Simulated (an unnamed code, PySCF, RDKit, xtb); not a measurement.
# Solving CH6F2Si2, step by step, part 2 of 2

Task: start from the formula CH6F2Si2, draw up candidate structures, narrow them down in stages, and characterise the one that lies lowest at 400 K.

xtb, the unnamed code and PySCF; isolated molecules. Earlier steps stand in the parts before.

### 12 The ranking

Energies in kcal/mol from c961a; G adds the thermal terms to the CCSD(T)/def2-SVP + MP2/def2-TZVPP - MP2/def2-SVP energy. The columns left of the relaxed level are at the tight-binding geometries.

```csv
label,SMILES,spin,GFN2-xTB,HF/STO-3G,r2SCAN-D4/def2-SVP,B3LYP/6-31G*,HF/def2-SVP,MP2/def2-SVP,CCSD(T)/def2-SVP + MP2/def2-TZVPP - MP2/def2-SVP,G,share at equilibrium,T1
c961a,F[SiH](F)C[SiH3],singlet,0.0,0.0,0.0,0.0,0.0,0.0,0.0,0.0,53.5 %,0.011
c961b,F[SiH](F)C[SiH3],singlet,-0.6,0.2,-0.2,0.1,-0.2,-0.1,0.1,0.1,46.3 %,0.011
c025a,C[Si](F)(F)[SiH3],singlet,6.7,-3.1,2.4,-1.5,4.4,5.0,3.5,4.5,0.2 %,0.012
c711a,C[SiH2][SiH](F)F,singlet,3.7,1.9,7.6,3.8,8.3,9.1,7.4,8.5,< 0.1 %,0.012
```

Lowest found: c961a, `F[SiH](F)C[SiH3]`, a singlet of point group C1. Bond lengths: C1–Si4 1.857 Å, F2–Si4 1.609 Å, F3–Si4 1.610 Å, C1–Si5 1.898 Å, Si4–H6 1.479 Å, C1–H7 1.098 Å, C1–H8 1.098 Å, Si5–H9 1.488 Å, Si5–H10 1.488 Å, Si5–H11 1.484 Å. Some angles: C1–Si4–F2 110.6°, C1–Si4–F3 109.4°, F2–Si4–F3 106.6°, Si4–C1–Si5 114.4°, C1–Si4–H6 113.6°, F2–Si4–H6 108.0°, F3–Si4–H6 108.4°, Si4–C1–H7 109.3°, Si4–C1–H8 108.4°, Si5–C1–H7 108.5°.

```xyz
11

C    -1.0360   -0.0835    2.2459
F    -2.2074   -1.7586    4.2346
F    -2.0876   -2.6815    1.8282
Si   -2.3296   -1.3404    2.6859
Si   -0.5954   -0.0269    0.4010
H    -3.7130   -0.8753    2.4445
H    -0.1212   -0.2897    2.8172
H    -1.3925    0.9057    2.5634
H    -1.8335   -0.0307   -0.4246
H     0.1702    1.2109    0.0913
H     0.2275   -1.2053    0.0300
```

### 13 Density, orbitals and dipole (PBE0/def2-TZVPD)

input.yaml

```yaml
crystal:
  periodic: [false, false, false]
  atoms:
    - symbol: C
      position_ang: [-1.035996, -0.083482, 2.245944]
    - symbol: F
      position_ang: [-2.207447, -1.758555, 4.234569]
    - symbol: F
      position_ang: [-2.087597, -2.681463, 1.828179]
    - symbol: Si
      position_ang: [-2.329630, -1.340385, 2.685911]
    - symbol: Si
      position_ang: [-0.595355, -0.026941, 0.401015]
    - symbol: H
      position_ang: [-3.712975, -0.875268, 2.444529]
    - symbol: H
      position_ang: [-0.121214, -0.289661, 2.817170]
    - symbol: H
      position_ang: [-1.392468, 0.905747, 2.563386]
    - symbol: H
      position_ang: [-1.833465, -0.030736, -0.424560]
    - symbol: H
      position_ang: [0.170153, 1.210943, 0.091308]
    - symbol: H
      position_ang: [0.227507, -1.205315, 0.029979]
basis:
  gaussian: {orbitals: def2-TZVPD}
total_charge: 0
hamiltonian: {xc: pbe0}
output: {forces: true, orbitals: {seedname: orbitals}}
```

Run with:

```
dft run input.yaml --threads 2 --pin off --max-ram 4350MiB --events-out events.jsonl --progress --plain --runs-dir runs
```

Output (excerpt; [...] marks lines left out):

```text
Warning: RAYON_NUM_THREADS=2 ignored (pool sized by the plan → 2); use --threads N
Functional definition: PBE0
  name "PBE0"
[...]
1466 factors; their error is unknown
[...]
mean field -22317.98315742 eV, -820.1707533630 hartree, gradient 6.7e-5 eV, S^2 0.000000; 0 other end points of the search recorded, 0 dependent functions left out
[...]
reference -22317.98320372 eV, -820.1707550642 hartree; 29, 29 occupied and 228, 228 virtual orbitals, 1466 factors
[...]
Atom 6 at    -0.121214    -0.289661     2.817170 Å, force    -0.070423    -0.003894    -0.053885 eV/Å
Atom 7 at    -1.392468     0.905747     2.563386 Å, force     0.002477    -0.094709    -0.043386 eV/Å
Atom 8 at    -1.833465    -0.030736    -0.424560 Å, force     0.001702     0.008496     0.023428 eV/Å
Atom 9 at     0.170153     1.210943     0.091308 Å, force    -0.018944    -0.018039     0.034717 eV/Å
Atom 10 at     0.227507    -1.205315     0.029979 Å, force    -0.012259    -0.000329     0.033109 eV/Å
Dipole moment:     0.065652     0.419058    -0.058232 e Å
```

Wall time 8.4 s (2 threads of Arm Neoverse V2, shared host); peak memory 0.81 GiB.

### 14 Frequencies after a tight-binding relaxation (GFN2-xTB)

start.xyz

```xyz
11
c961a
C     -1.035996    -0.083482     2.245944
F     -2.207447    -1.758555     4.234569
F     -2.087597    -2.681463     1.828179
Si    -2.329630    -1.340385     2.685911
Si    -0.595355    -0.026941     0.401015
H     -3.712975    -0.875268     2.444529
H     -0.121214    -0.289661     2.817170
H     -1.392468     0.905747     2.563386
H     -1.833465    -0.030736    -0.424560
H      0.170153     1.210943     0.091308
H      0.227507    -1.205315     0.029979
```

Run with:

```
xtb start.xyz --gfn 2 --ohess tight
```

Output (excerpt; [...] marks lines left out):

```text
[...]
         ::                     SUMMARY                     ::
         :::::::::::::::::::::::::::::::::::::::::::::::::::::
         :: total energy             -18.247362476053 Eh    ::
         :: gradient norm              0.000259947007 Eh/a0 ::
         :: HOMO-LUMO gap              5.975513119360 eV    ::
         ::.................................................::
         :: SCC energy               -18.369177495036 Eh    ::
         :: -> isotropic ES            0.051657398904 Eh    ::
         :: -> anisotropic ES          0.002154895543 Eh    ::
         :: -> anisotropic XC          0.001665383636 Eh    ::
         :: -> dispersion             -0.006898533598 Eh    ::
         :: repulsion energy           0.121815018983 Eh    ::
         :: add. restraining           0.000000000000 Eh    ::
         :: total charge               0.000000000000 e     ::
         :::::::::::::::::::::::::::::::::::::::::::::::::::::
[...]
          | TOTAL ENERGY              -18.247362476055 Eh   |
          | TOTAL ENTHALPY            -18.173812055451 Eh   |
          | TOTAL FREE ENERGY         -18.215663536636 Eh   |
          | GRADIENT NORM               0.000259902913 Eh/α |
[...]
```

### 15 Electronic excitations (TD-B3LYP/def2-SVPD)

An in-house driver calls PySCF's response routines at TD-B3LYP/def2-SVPD; it has no typed input.

Output:

```text
coarse grid: 10232 points
cycle   1  E = -820.0092057087  dE =  1.519e-01  |g| = 7.451e-01  |ddm| = 3.894e+00
cycle   2  E = -819.8748209797  dE =  1.344e-01  |g| = 1.181e+00  |ddm| = 1.670e+00
cycle   3  E = -820.1101022955  dE = -2.353e-01  |g| = 8.632e-02  |ddm| = 9.381e-01
cycle   4  E = -820.1114235299  dE = -1.321e-03  |g| = 3.564e-02  |ddm| = 1.286e-01
cycle   5  E = -820.1117451661  dE = -3.216e-04  |g| = 6.066e-03  |ddm| = 4.602e-02
cycle   6  E = -820.1117564511  dE = -1.129e-05  |g| = 7.048e-04  |ddm| = 1.171e-02
cycle   7  E = -820.1117566083  dE = -1.572e-07  |g| = 1.794e-04  |ddm| = 1.674e-03
final grid: 90504 points
cycle   8  E = -820.2132744622  dE = -1.148e-05  |g| = 3.379e-03  |ddm| = 3.659e-02
cycle   9  E = -820.2132711973  dE =  3.265e-06  |g| = 5.203e-03  |ddm| = 7.664e-03
cycle  10  E = -820.2132770210  dE = -5.824e-06  |g| = 2.673e-04  |ddm| = 4.677e-03
cycle  11  E = -820.2132770324  dE = -1.143e-08  |g| = 1.066e-04  |ddm| = 3.277e-04
cycle  12  E = -820.2132770348  dE = -2.433e-09  |g| = 1.662e-05  |ddm| = 1.203e-04
cycle  13  E = -820.2132770349  dE = -8.345e-11  |g| = 3.981e-06  |ddm| = 3.143e-05
converged SCF energy = -820.2132770349

Static polarisability (au): isotropic 64.203, principal 58.195 60.193 74.221

Singlet excitations
state   eV       nm        f      main configurations
  1   7.9967    155.0   0.00414   H->L 0.95
  2   8.1251    152.6   0.07910   H->L+1 0.89
  3   8.3756    148.0   0.01323   H->L+2 0.94
  4   8.5083    145.7   0.01598   H-2->L 0.68, H-1->L 0.25
  5   8.5322    145.3   0.03424   H-1->L 0.67, H-2->L 0.24
  6   8.7001    142.5   0.04081   H-1->L+1 0.81, H->L+3 0.09
  7   8.7236    142.1   0.02721   H-2->L+1 0.50, H->L+3 0.37
  8   8.7938    141.0   0.09030   H->L+3 0.40, H-2->L+1 0.34, H-1->L+1 0.13

Triplet excitations (Tamm-Dancoff, eV): 7.6276 7.7245 8.0619
```

The roots found:

```
excited state  energy (eV)  strength
            1        7.997    0.0041
            2        8.125    0.0791
            3        8.376    0.0132
            4        8.508    0.0160
            5        8.532    0.0342
            6        8.700    0.0408
            7        8.724    0.0272
            8        8.794    0.0903
```

### 16 NMR shieldings (GIAO PBE0/pcSseg-1)

An in-house driver calls PySCF's response routines at GIAO PBE0/pcSseg-1; it has no typed input.

Output:

```text
coarse grid: 10232 points
cycle   1  E = -819.8604169098  dE =  1.615e-01  |g| = 7.456e-01  |ddm| = 2.911e+00
cycle   2  E = -819.7763547029  dE =  8.406e-02  |g| = 1.079e+00  |ddm| = 1.136e+00
cycle   3  E = -819.9528079188  dE = -1.765e-01  |g| = 6.294e-02  |ddm| = 6.719e-01
cycle   4  E = -819.9534286867  dE = -6.208e-04  |g| = 2.849e-02  |ddm| = 6.120e-02
cycle   5  E = -819.9536223328  dE = -1.936e-04  |g| = 4.844e-03  |ddm| = 2.687e-02
cycle   6  E = -819.9536281294  dE = -5.797e-06  |g| = 4.245e-04  |ddm| = 5.561e-03
final grid: 90504 points
cycle   7  E = -819.9921333720  dE = -1.783e-05  |g| = 4.260e-03  |ddm| = 1.125e-02
cycle   8  E = -819.9921308321  dE =  2.540e-06  |g| = 5.170e-03  |ddm| = 7.257e-03
cycle   9  E = -819.9921377586  dE = -6.927e-06  |g| = 3.312e-04  |ddm| = 4.257e-03
cycle  10  E = -819.9921377722  dE = -1.364e-08  |g| = 1.566e-04  |ddm| = 2.912e-04
cycle  11  E = -819.9921377756  dE = -3.378e-09  |g| = 2.301e-05  |ddm| = 9.067e-05
cycle  12  E = -819.9921377757  dE = -7.208e-11  |g| = 4.164e-06  |ddm| = 2.159e-05
converged SCF energy = -819.9921377757

GIAO shielding tensors (ppm)
atom      isotropic    diamagn.    paramagn.     s11        s22        s33       span
  0 C      192.038     261.772     -69.734    182.455    188.725    204.935     22.481
  1 F      318.180     462.404    -144.224    243.036    343.286    368.218    125.182
  2 F      329.037     469.989    -140.952    251.890    361.532    373.688    121.798
  3 Si     354.558     874.286    -519.728    311.812    343.862    408.001     96.189
  4 Si     427.119     882.688    -455.569    399.279    420.963    461.114     61.835
  5 H       26.341      26.302       0.039     23.062     23.642     32.318      9.255
  6 H       31.086      32.436      -1.350     26.155     28.789     38.314     12.158
  7 H       31.528      31.018       0.510     26.410     29.061     39.113     12.704
  8 H       27.424      31.427      -4.003     24.100     25.954     32.219      8.118
  9 H       27.362      30.905      -3.543     23.811     25.210     33.065      9.254
 10 H       27.354      31.391      -4.037     23.846     25.758     32.457      8.610
```

Isotropic shieldings, averaged over atoms that the bond graph makes equivalent (absolute, not shifts):

```csv
atoms,shielding (ppm)
C1,192.0
"F2, F3",323.6
Si4,354.6
Si5,427.1
H6,26.34
"H7, H8",31.31
"H9, H10, H11",27.38
```

### 17 The cation at the same geometry (PBE0/def2-TZVPD)

input.yaml

```yaml
basis:
  gaussian:
    orbitals: def2-TZVPD
crystal:
  periodic: [false, false, false]
  atoms:
    - {symbol: C, position_ang: [-1.035996, -0.083482, 2.245944]}
    - {symbol: F, position_ang: [-2.207447, -1.758555, 4.234569]}
    - {symbol: F, position_ang: [-2.087597, -2.681463, 1.828179]}
    - {symbol: Si, position_ang: [-2.329630, -1.340385, 2.685911]}
    - {symbol: Si, position_ang: [-0.595355, -0.026941, 0.401015]}
    - {symbol: H, position_ang: [-3.712975, -0.875268, 2.444529]}
    - {symbol: H, position_ang: [-0.121214, -0.289661, 2.817170]}
    - {symbol: H, position_ang: [-1.392468, 0.905747, 2.563386]}
    - {symbol: H, position_ang: [-1.833465, -0.030736, -0.424560]}
    - {symbol: H, position_ang: [0.170153, 1.210943, 0.091308]}
    - {symbol: H, position_ang: [0.227507, -1.205315, 0.029979]}
total_charge: 1
magnetization:
  spin_polarized: true
  initial_magnetization: 1
hamiltonian:
  xc: pbe0
```

Run with:

```
dft run input.yaml --threads 2 --pin off --max-ram 4350MiB --events-out events.jsonl --progress --plain --runs-dir runs
```

Output (excerpt; [...] marks lines left out):

```text
Warning: RAYON_NUM_THREADS=2 ignored (pool sized by the plan → 2); use --threads N
[... 2 set-up lines as earlier in the session ...]
[...]
1466 factors; their error is unknown
[...]
mean field -22306.83181411 eV, -819.7609490548 hartree, gradient 2.7e-5 eV, S^2 0.758527; 5 other end points of the search recorded, 0 dependent functions left out
reference -22306.83185878 eV, -819.7609506965 hartree; 29, 28 occupied and 228, 229 virtual orbitals, 1466 factors
Total energy: -22306.83185878 eV, -819.7609506965 hartree
```

Run time: 26 s. Hardware: 2 threads of Arm Neoverse V2, shared host; peak memory 0.97 GiB.

Difference from the parent: 11.15 eV.

### 18 The anion at the same geometry (PBE0/def2-TZVPD)

input.yaml: that of step 17 with these lines changed.

```diff
@@ -1,4 +1 @@
-basis:
-  gaussian:
-    orbitals: def2-TZVPD
 crystal:
@@ -17,3 +14,6 @@
     - {symbol: H, position_ang: [0.227507, -1.205315, 0.029979]}
-total_charge: 1
+basis:
+  gaussian:
+    orbitals: def2-TZVPD
+total_charge: -1
 magnetization:
@@ -23 +23,3 @@
   xc: pbe0
+scf:
+  lower_state_search: "off"
```

Run with:

```
dft run input.yaml --threads 2 --pin off --max-ram 4350MiB --events-out events.jsonl --progress --plain --runs-dir runs
```

Output (excerpt; [...] marks lines left out):

```text
Warning: RAYON_NUM_THREADS=2 ignored (pool sized by the plan → 2); use --threads N
[... 2 set-up lines as earlier in the session ...]
[...]
1466 factors; their error is unknown
[...]
mean field -22316.88528233 eV, -820.1304071974 hartree, gradient 4.2e-6 eV, S^2 0.750501; 0 other end points of the search recorded, 0 dependent functions left out
reference -22316.88532529 eV, -820.1304087760 hartree; 30, 29 occupied and 227, 228 virtual orbitals, 1466 factors
Total energy: -22316.88532529 eV, -820.1304087760 hartree
Checks for a lower state left out: stability, starts, cluster_reference, orbital_swaps, neighbouring_geometries, increment
```

Run time: 15 s. Hardware: 2 threads of Arm Neoverse V2, shared host; peak memory 0.97 GiB.

Parent less the species with the added electron: -1.10 eV. The extra electron isn't bound at this geometry, so the number measures the basis, not the molecule.

### 19 The triplet at the same geometry (PBE0/def2-TZVPD)

input.yaml: that of step 18 with these lines changed.

```diff
@@ -17,9 +17,7 @@
     orbitals: def2-TZVPD
-total_charge: -1
+total_charge: 0
 magnetization:
   spin_polarized: true
-  initial_magnetization: 1
+  initial_magnetization: 2
 hamiltonian:
-  xc: pbe0
-scf:
-  lower_state_search: "off"
+  xc: {name: PBE0}
```

Run with:

```
dft run input.yaml --threads 2 --pin off --max-ram 4350MiB --events-out events.jsonl --progress --plain --runs-dir runs
```

Output (excerpt; [...] marks lines left out):

```text
Warning: RAYON_NUM_THREADS=2 ignored (pool sized by the plan → 2); use --threads N
[... 2 set-up lines as earlier in the session ...]
[...]
1466 factors; their error is unknown
[...]
mean field -22310.37252758 eV, -819.8910678748 hartree, gradient 6.7e-6 eV, S^2 2.005869; 8 other end points of the search recorded, 0 dependent functions left out
reference -22310.37258413 eV, -819.8910699532 hartree; 30, 28 occupied and 227, 229 virtual orbitals, 1466 factors
Total energy: -22310.37258413 eV, -819.8910699532 hartree
```

Wall time 77 s (2 threads of Arm Neoverse V2, shared host); peak memory 1.4 GiB.

It lies 7.61 eV above the singlet.

### 20 What came out

What follows sums up all 2 parts.

| quantity | value |
| --- | --- |
| lowest structure found | F[SiH](F)C[SiH3], singlet, C1 |
| next finalist | F[SiH](F)C[SiH3], singlet, 0.1 kcal/mol higher in G |
| share at equilibrium, among the finalists | 53.5 % |
| funnel | 32 starts, 29 minima at GFN2-xTB, 12 screening runs, 6 relaxed, 4 ranked |
| harmonic wavenumbers, lowest and highest (B3LYP/6-31G*) | 40 and 3099 cm⁻¹ |
| rotational constants, same geometry | 0.2014, 0.05428, 0.04611 cm⁻¹ |
| dipole moment (PBE0/def2-TZVPD) | 2.06 D |
| HOMO energy (PBE0/def2-TZVPD) | -9.16 eV |
| LUMO energy (PBE0/def2-TZVPD) | -0.02 eV |
| HOMO–LUMO gap (PBE0/def2-TZVPD) | 9.14 eV |
| lowest excitation (TD-B3LYP/def2-SVPD) | 8.00 eV (f = 0.004) |
| strongest of the states computed, same level | 8.79 eV (f = 0.090) |
| lowest triplet excitation, same level, Tamm-Dancoff | 7.63 eV |
| vertical ionisation energy | 11.15 eV |
| vertical electron affinity | -1.10 eV (unbound: the value depends on the basis) |
| vertical triplet less singlet | +7.61 eV |

`F[SiH](F)C[SiH3]` comes out lowest. The next finalist is drawn with the same bonds. At 0.1 kcal/mol the two aren't resolved. r2SCAN-D4/def2-SVP, HF/def2-SVP and MP2/def2-SVP already put its bonding pattern lowest among the structures in one piece; GFN2-xTB favours the singlet F[SiH2]C[SiH2]F (c434c, not a finalist); HF/STO-3G and B3LYP/6-31G* favour the singlet C[Si](F)(F)[SiH3]. One minimum inside the window was never screened. The search is not exhaustive (a finite list of starts, one conformer a finalist), so a lower isomer can't be ruled out. Patterns outside the rules of the enumeration were met only by chance. The lowest isomer need not be the one that is made and kept in a bottle, which depends on barriers.
